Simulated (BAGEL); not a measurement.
# UHF/6-31G(d) (density fitting with qzvpp-jkfit, spherical functions) run of CH4BNO− (SMILES [BH2-]NC=O)

What is the energy change on altering one bond length of CH4BNO− at UHF/6-31G* (density fitting with qzvpp-jkfit, spherical functions)? 

The calculation is run with BAGEL 1.2.2.

2 further runs of the same task are left out: 2 set aside as unsound or not needed.

## (1) The structure to begin with

The species is CH4BNO− (8 atoms), meant as a doublet with charge -1. As SMILES, `[BH2-]NC=O`. The coordinates come from a GFN2-xTB relaxation.

Bond lengths: B1–N2 1.423 Å, N2–C3 1.376 Å, C3–O4 1.266 Å, B1–H5 1.199 Å, B1–H6 1.180 Å, N2–H7 1.013 Å, C3–H8 1.118 Å. Angles: B1–N2–C3 133.7°, N2–C3–O4 127.4°, B1–N2–H7 115.3°, C3–N2–H7 110.9°, N2–B1–H5 116.4°, N2–B1–H6 122.0°, N2–C3–H8 112.3°, O4–C3–H8 120.3°, H5–B1–H6 121.7°.

## (2) A single-point energy at UHF/6-31G(d) (density fitting with qzvpp-jkfit, spherical functions)

input.json

```json
{ "bagel" : [

{
  "title" : "molecule",
  "basis" : "6-31gs.json",
  "df_basis" : "qzvpp-jkfit",
  "angstrom" : true,
  "geometry" : [
    { "atom" : "B", "xyz" : [   -0.378840,    1.193730,   -0.384980 ] },
    { "atom" : "N", "xyz" : [    0.373680,    0.078060,    0.077210 ] },
    { "atom" : "C", "xyz" : [    0.065520,   -1.239200,    0.328340 ] },
    { "atom" : "O", "xyz" : [   -1.057980,   -1.806170,    0.189110 ] },
    { "atom" : "H", "xyz" : [    0.220350,    2.225190,   -0.510600 ] },
    { "atom" : "H", "xyz" : [   -1.523770,    1.105570,   -0.655760 ] },
    { "atom" : "H", "xyz" : [    1.350860,    0.264020,    0.268590 ] },
    { "atom" : "H", "xyz" : [    0.950190,   -1.821200,    0.688070 ] }
  ]
},
{ "title" : "uhf", "charge" : -1, "nopen" : 1 },
{ "title" : "print", "file" : "orbitals.molden", "orbitals" : true }

]}
```

The basis set 6-31G* is read from a file made from the Basis Set Exchange's data (not shown).

Launch:

```bash
$ BAGEL_NUM_THREADS=1 BAGEL input.json > input.out
```

What it wrote:

```text
* using 1 threads per process

  ===============================================================
  ===============================================================

  *** Geometry ***

  { "atom" : "B", "xyz" : [     -0.715904,      2.255823,     -0.727507 ] },
  { "atom" : "N", "xyz" : [      0.706153,      0.147512,      0.145906 ] },
  { "atom" : "C", "xyz" : [      0.123815,     -2.341749,      0.620473 ] },
  { "atom" : "O", "xyz" : [     -1.999292,     -3.413167,      0.357366 ] },
  { "atom" : "H", "xyz" : [      0.416401,      4.205000,     -0.964894 ] },
  { "atom" : "H", "xyz" : [     -2.879508,      2.089225,     -1.239207 ] },
  { "atom" : "H", "xyz" : [      2.552755,      0.498925,      0.507562 ] },
  { "atom" : "H", "xyz" : [      1.795599,     -3.441569,      1.300264 ] },

  Number of auxiliary basis functions:      376

  Since a DF basis is specified, we compute 2- and 3-index integrals:
    o Being stored without compression. Storage requirement is 0.012 GB

  Number of basis functions:       64
  Number of electrons      :       30

    * METHOD: MOLECULE                             0.13

  *** Open-shell HF ***

  === Nuclear Repulsion ===
   103.1700025141

      * DIIS with orbital gradients will be used.

  === UHF iteration (6-31gs.json) ===
      0       -193.85832252          0.05594962           0.05
      1       -194.04003223          0.03539209           0.05
      2       -194.09748876          0.02348117           0.05
      3       -194.14100538          0.00195876           0.05
      4       -194.14252248          0.00118251           0.05
      5       -194.14348039          0.00054316           0.05
      6       -194.14411363          0.00040471           0.05
      7       -194.14460955          0.00022295           0.05
      8       -194.14468993          0.00009372           0.05
      9       -194.14470629          0.00007208           0.05
     10       -194.14471528          0.00004156           0.05
     11       -194.14472100          0.00002834           0.05
     12       -194.14472366          0.00001628           0.05
     13       -194.14472402          0.00000941           0.05
     14       -194.14472428          0.00000646           0.05
     15       -194.14472443          0.00000407           0.05
     16       -194.14472454          0.00000215           0.05
     17       -194.14472456          0.00000091           0.05
     18       -194.14472457          0.00000053           0.05
     19       -194.14472457          0.00000020           0.05
     20       -194.14472457          0.00000013           0.05
     21       -194.14472457          0.00000009           0.05
     22       -194.14472457          0.00000006           0.05
     23       -194.14472457          0.00000003           0.05
     24       -194.14472457          0.00000001           0.05
    * SCF iteration converged.

    * S^2 (UHF) is 0.8440

    * Permanent dipole moment:
           (   -1.667454,     0.507351,    -0.534065) a.u.

    * METHOD: UHF                                  1.32

    * METHOD: PRINT                                0.01

  ===============================================================
```

Run time: 1.6 s. Hardware: 1 thread of Arm Neoverse V1, shared host.

## (3) The distorted shape, same level

input.json

```json
{ "bagel": [

{
  "title": "molecule",
  "basis": "6-31gs.json",
  "df_basis": "qzvpp-jkfit",
  "angstrom": "true",
  "geometry": [
    { "atom": "B", "xyz": [   -0.468726,    1.038999,   -0.366136 ] },
    { "atom": "N", "xyz": [    0.283794,   -0.076671,    0.096054 ] },
    { "atom": "C", "xyz": [   -0.024366,   -1.393931,    0.347184 ] },
    { "atom": "O", "xyz": [   -1.147866,   -1.960901,    0.207954 ] },
    { "atom": "H", "xyz": [    0.220350,    2.225190,   -0.510600 ] },
    { "atom": "H", "xyz": [   -1.613656,    0.950839,   -0.636916 ] },
    { "atom": "H", "xyz": [    1.260974,    0.109289,    0.287434 ] },
    { "atom": "H", "xyz": [    0.860304,   -1.975931,    0.706914 ] }
  ]
},
{
  "title": "uhf",
  "charge": -1,
  "nopen": 1
},
{
  "title": "print",
  "file": "orbitals.molden",
  "orbitals": "true"
}

]}
```

The basis set 6-31G* is read from a file made from the Basis Set Exchange's data (not shown).

Launch:

```bash
$ BAGEL_NUM_THREADS=1 BAGEL input.json > input.out
```

What it wrote:

```text
* using 1 threads per process

  ===============================================================
  ===============================================================

  *** Geometry ***

  { "atom" : "B", "xyz" : [     -0.885764,      1.963424,     -0.691897 ] },
  { "atom" : "N", "xyz" : [      0.536293,     -0.144887,      0.181516 ] },
  { "atom" : "C", "xyz" : [     -0.046045,     -2.634148,      0.656083 ] },
  { "atom" : "O", "xyz" : [     -2.169152,     -3.705566,      0.392976 ] },
  { "atom" : "H", "xyz" : [      0.416401,      4.205000,     -0.964894 ] },
  { "atom" : "H", "xyz" : [     -3.049368,      1.796825,     -1.203597 ] },
  { "atom" : "H", "xyz" : [      2.382896,      0.206526,      0.543172 ] },
  { "atom" : "H", "xyz" : [      1.625739,     -3.733968,      1.335874 ] },

  Number of auxiliary basis functions:      376

  Since a DF basis is specified, we compute 2- and 3-index integrals:
    o Being stored without compression. Storage requirement is 0.012 GB

  Number of basis functions:       64
  Number of electrons      :       30

    * METHOD: MOLECULE                             0.13

  *** Open-shell HF ***

  === Nuclear Repulsion ===
   102.6703754285

      * DIIS with orbital gradients will be used.

  === UHF iteration (6-31gs.json) ===
      0       -193.84432364          0.05594355           0.05
      1       -194.02827758          0.03549581           0.05
      2       -194.08753151          0.02341375           0.05
      3       -194.13154398          0.00201022           0.05
      4       -194.13328555          0.00127604           0.05
      5       -194.13441455          0.00063929           0.05
      6       -194.13524995          0.00047613           0.05
      7       -194.13590677          0.00024555           0.05
      8       -194.13598364          0.00011391           0.05
      9       -194.13601100          0.00009306           0.05
     10       -194.13602425          0.00005424           0.05
     11       -194.13603665          0.00003447           0.05
     12       -194.13604026          0.00001932           0.05
     13       -194.13604090          0.00001189           0.05
     14       -194.13604144          0.00000813           0.05
     15       -194.13604174          0.00000475           0.05
     16       -194.13604187          0.00000214           0.05
     17       -194.13604189          0.00000087           0.05
     18       -194.13604189          0.00000046           0.05
     19       -194.13604190          0.00000019           0.05
     20       -194.13604190          0.00000014           0.05
     21       -194.13604190          0.00000011           0.05
     22       -194.13604190          0.00000009           0.05
     23       -194.13604190          0.00000006           0.04
     24       -194.13604190          0.00000002           0.05
     25       -194.13604190          0.00000002           0.05
     26       -194.13604190          0.00000001           0.05
    * SCF iteration converged.

    * S^2 (UHF) is 0.8463

    * Permanent dipole moment:
           (   -1.586882,     0.710767,    -0.566212) a.u.

    * METHOD: UHF                                  1.42

    * METHOD: PRINT                                0.01

  ===============================================================
```

Wall time 1.7 s (1 thread of Arm Neoverse V1, shared host).

## (4) Summary of results

Level: UHF/6-31G* (density fitting with qzvpp-jkfit, spherical functions).

```
                                                         quantity          value
                                        first shape: total energy  -194.14472 Eh
                                                first shape: ⟨S²⟩          0.844
                                    distorted shape: total energy  -194.13604 Eh
                                            distorted shape: ⟨S²⟩          0.846
energy change with the B1–H5 bond stretched from 1.199 to 1.379 Å       0.236 eV
```

What this shows: With the B1–H5 bond stretched from 1.199 to 1.379 Å the energy rises by 0.24 eV (5.4 kcal/mol). The first shape isn't relaxed at this level, so the change isn't measured from a minimum.
